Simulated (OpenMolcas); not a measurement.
# AgSH (SMILES [SH][Ag]): a chain of runs

Wanted: a single-point energy (HF/ANO-R0), then the vertical excitations (CASSCF(16,9)/ANO-R2), then the vertical excitations (CASSCF(16,9)/ANO-R2) of AgSH. 

Program for the calculation: OpenMolcas 26.06.

1 further run of the same task is left out (it didn't finish).

## Step 1: Starting point

The species is AgSH (3 atoms), meant as a singlet with charge 0. SMILES: `[SH][Ag]`. The shape comes from GFN2-xTB, which is rough for such elements, and wasn't checked as a minimum.

Bond lengths: S1–Ag2 2.307 Å, S1–H3 1.329 Å. Angles: Ag2–S1–H3 95.7°.

## Step 2: A single-point energy at HF/ANO-R0 (sfX2C) (run 1)

step1.input reads:

```
* AgHS Hartree-Fock
>>> EXPORT MOLCAS_PRINT=2

&GATEWAY
  BasisSet
  S.ANO-R0....
  S1 -0.449110 -0.641260 -0.326480 angstrom
  End of Basis
  BasisSet
  Ag.ANO-R0....
  Ag2 1.433670 0.075270 0.797760 angstrom
  End of Basis
  BasisSet
  H.ANO-R0....
  H3 -0.984560 0.565990 -0.471280 angstrom
  End of Basis
  Finite
  RX2C

&SEWARD

&SCF
  PrOrbitals
  0
```

Started as:

```console
export MOLCAS_MEM=1860
pymolcas step1.input > step1.log
```

What it wrote:

```text
--- Start Module: gateway ---
[...]
--- Stop Module: gateway /rc=_RC_ALL_IS_WELL_ ---
--- Start Module: seward ---
[...]
      Basis functions           34
--- Stop Module: seward /rc=_RC_ALL_IS_WELL_ ---
[...]
--- Start Module: scf ---
[...]
       Convergence after   9 Iterations
[...]
::    Total SCF energy                              -5711.9096977246
[...]
      Total spin, S                                     0.0000000000
[...]
      Total electronic charge=   64.000000
      Total            charge=   -0.000000
[...]
      Dipole Moment (debye):
      Origin of the operator (angstrom)=    0.9859   -0.0850    0.5317
                   X=  4.3072E+00               Y=  1.9979E+00               Z=  2.6164E+00           Total=  5.4212E+00
      Quadrupole Moment (debye*angstrom):
[...]
--- Stop Module: scf /rc=_RC_ALL_IS_WELL_ ---
[...]
```

It took 3.6 s on 1 thread of Intel Xeon Platinum 8488C (Sapphire Rapids), shared host; peak memory 0.41 GiB.

## Step 3: The vertical excitations at CASSCF(16,9)/ANO-R2 (sfX2C, RICD fitting, 6 states averaged) (run 2)

step2.inp reads:

```
>>> EXPORT MOLCAS_PRINT=2
&GATEWAY
BasisSet
S.ANO-R0....
S1 -0.449110 -0.641260 -0.326480 angstrom
End of Basis
BasisSet
Ag.ANO-R0....
Ag2 1.433670 0.075270 0.797760 angstrom
End of Basis
BasisSet
H.ANO-R0....
H3 -0.984560 0.565990 -0.471280 angstrom
End of Basis
Finite
RX2C
&SEWARD
&RASSCF
FileOrb=$CurrDir/step1.ScfOrb
Alter=1
1 24 31
Spin=1
Nactel=16 0 0
Inactive=24
Ras2=9
CIRoot=6 6 1
OrbListing=Nothing
>>> COPY $Project.RunFile RUNFIL1
>>> COPY $Project.RasOrb INPORB
&GATEWAY
BasisSet
S.ANO-R2....
S1 -0.449110 -0.641260 -0.326480 angstrom
End of Basis
BasisSet
Ag.ANO-R2....
Ag2 1.433670 0.075270 0.797760 angstrom
End of Basis
BasisSet
H.ANO-R2....
H3 -0.984560 0.565990 -0.471280 angstrom
End of Basis
RICD
Finite
RX2C
&SEWARD
>>> COPY $Project.RunFile RUNFIL2
&EXPBAS
&RASSCF
FileOrb=$Project.ExpOrb
Spin=1
Nactel=16 0 0
Inactive=24
Ras2=9
CIRoot=6 6 1
OrbListing=NoCore
OrbAppear=Compact
```

Started as:

```console
export MOLCAS_MEM=1860
pymolcas step2.inp > step2.log
```

What it wrote:

```text
--- Start Module: gateway ---
[...]
      Basis functions           34
[...]
      Number of active orbitals                  9
[...]
      Spin quantum number                      0.0
[...]
      Active orbitals                            9
[...]
      Number of CSFs                            45
[...]
      Number of root(s) required                 6
[...]
      Convergence after 29 iterations
[...]
      printout of CI-coefficients larger than  0.05 for root  1
      energy=   -5711.923954
      conf/sym  111111111     Coeff  Weight
             1  222222220  -0.98343 0.96712
             6  222222202   0.15058 0.02267
            22  22u2222d2  -0.07259 0.00527
[...]
      Natural orbitals and occupation numbers for root  1
      sym 1:   1.999976   1.999698   1.999533   1.999967   1.999967   1.998734   1.999891   1.939623   0.062610
      Natural orbitals and occupation numbers for root  2
      sym 1:   2.000000   1.000076   2.000000   1.999924   2.000000   2.000000   2.000000   1.999924   1.000076
      Natural orbitals and occupation numbers for root  3
      sym 1:   1.999869   1.999891   1.966702   1.999919   1.999928   1.996395   1.999792   0.663038   1.374466
[...]
::    RASSCF root number  1 Total energy:  -5711.92395386
::    RASSCF root number  2 Total energy:  -5711.81941803
[...]
      Basis functions          118
[...]
      Convergence after 32 iterations
[...]
      Natural orbitals and occupation numbers for root  3
      sym 1:   2.000000   1.999954   1.974194   1.999736   1.999737   1.999940   1.999992   1.203369   0.823078
      Natural orbitals and occupation numbers for root  4
      sym 1:   0.991685   1.999317   1.996895   1.999520   1.999903   1.999246   2.000000   1.999977   1.013457
      Natural orbitals and occupation numbers for root  5
      sym 1:   1.998906   1.998905   2.000000   1.001094   2.000000   2.000000   2.000000   2.000000   1.001095
      Natural orbitals and occupation numbers for root  6
      sym 1:   1.999431   1.999755   1.999990   2.000000   1.000429   1.999999   2.000000   1.999867   1.000529
      ************************************************************************************************************************
      *                                                    Final results                                                     *
[...]
::    RASSCF root number  3 Total energy:  -5711.96601561
::    RASSCF root number  4 Total energy:  -5711.91904806
::    RASSCF root number  5 Total energy:  -5711.91610948
::    RASSCF root number  6 Total energy:  -5711.91596153
[...]
      Total electronic charge=   64.000000
      Total            charge=   -0.000000
[...]
```

Run time: 50 s. Hardware: 1 thread of Intel Xeon Platinum 8488C (Sapphire Rapids), shared host; peak memory 0.41 GiB.

## Step 4: The vertical excitations at CASSCF(16,9)/ANO-R2 (sfX2C, RICD fitting, 6 states averaged) (run 3)

step3.input reads:

```
* AgHS CASSCF

&GATEWAY
 BasisSet
 S.ANO-R2....
 S1 -0.449110 -0.641260 -0.326480 angstrom
 End of Basis
 BasisSet
 Ag.ANO-R2....
 Ag2 1.433670 0.075270 0.797760 angstrom
 End of Basis
 BasisSet
 H.ANO-R2....
 H3 -0.984560 0.565990 -0.471280 angstrom
 End of Basis
 RICD
 Finite
 RX2C

&SEWARD

&RASSCF
 FileOrb = $CurrDir/step2.RasOrb
 Spin = 1
 Nactel = 16 0 0
 Inactive = 24
 Ras2 = 9
 CIRoot = 6 6 1
 OrbListing = NoCore
 OrbAppear = Compact

&RASSI
 NrOfJobIphs = 1 all
```

Started as:

```console
export MOLCAS_MEM=1860
pymolcas step3.input > step3.log
```

What it wrote:

```text
--- Start Module: gateway ---

                                              &GATEWAY

                       available to each process: 1.9 GB of memory, 1 thread

++    Symmetry information:
      ---------------------

                    Character Table for C1

                             E
                    a        1  x, y, xy, Rz, z, xz, Ry, yz, Rx, I
--

++    Basis set information:
      ----------------------

      Basis set label: S.ANO-R...5S4P3D1F.

      Electronic valence basis set:
      ------------------
      Associated Effective Charge  16.000000 au
      Associated Actual Charge     16.000000 au
      Nuclear Model: Finite nucleus - Gaussian distribution
        Gaussian exponent, Xi/bohr**(-2):  4.04080E+08

[... 222 lines left out ...]
      printout of CI-coefficients larger than  0.05 for root  2
[... 21 lines left out ...]
      printout of CI-coefficients larger than  0.05 for root  5
[... 22 lines left out ...]
      Natural orbitals and occupation numbers for root  4
[... 31 lines left out ...]
::    RASSCF root number  3 Total energy:  -5711.96556388
[... 285 lines left out ...]
      Dipole Moment (debye):
[... 364 lines left out ...]
      Natural orbitals for root   3 are written to the RASORB.3 file
[... 8 lines left out ...]
      Spin density orbitals for root   6 are written to the SPDORB.6 file
[... 1 line left out ...]
--- Stop Module: rasscf /rc=_RC_NOT_CONVERGED_ ---
           step3.LoProp.molden step3.RasOrb step3.RasOrb.1 step3.RasOrb.2 step3.RasOrb.3 step3.RasOrb.4 step3.RasOrb.5 step3.RasOrb.6 step3.rasscf.h5 step3.SpdOrb.1 step3.SpdOrb.2
           step3.SpdOrb.3 step3.SpdOrb.4 step3.SpdOrb.5 step3.SpdOrb.6 xmldump
--- Module rasscf spent 2 minutes 6 seconds ---

.#######################.
.# Convergence problem #.
.#######################.

    Timing: Wall=144.97 User=137.41 System=6.81
```

Wall time 2.4 min (1 thread of Intel Xeon Platinum 8488C (Sapphire Rapids), shared host); peak memory 0.28 GiB.

The run stopped without converging.

## Step 5: What came out

| quantity | value |
| --- | --- |
| run 1, HF/ANO-R0: total energy | -5711.90970 Eh |
| run 1, HF/ANO-R0: dipole moment | 5.42 D |
| run 1, HF/ANO-R0: HOMO energy | -8.44 eV |
| run 1, HF/ANO-R0: LUMO energy | 1.74 eV |
| run 1, HF/ANO-R0: HOMO–LUMO gap | 10.17 eV |
| run 2, CASSCF(16,9)/ANO-R2 | no result (a known fault or a wrong state: its values are left out) |
| run 3, CASSCF(16,9)/ANO-R2 | no result (not converged) |

**Reading.** Mulliken charges (run 1, HF/ANO-R0) run from -0.47 on S1 to +0.43 on Ag2. 1 of the 3 runs did not end normally. 1 of the 3 runs ended normally but are set aside, since settings or state are in doubt.
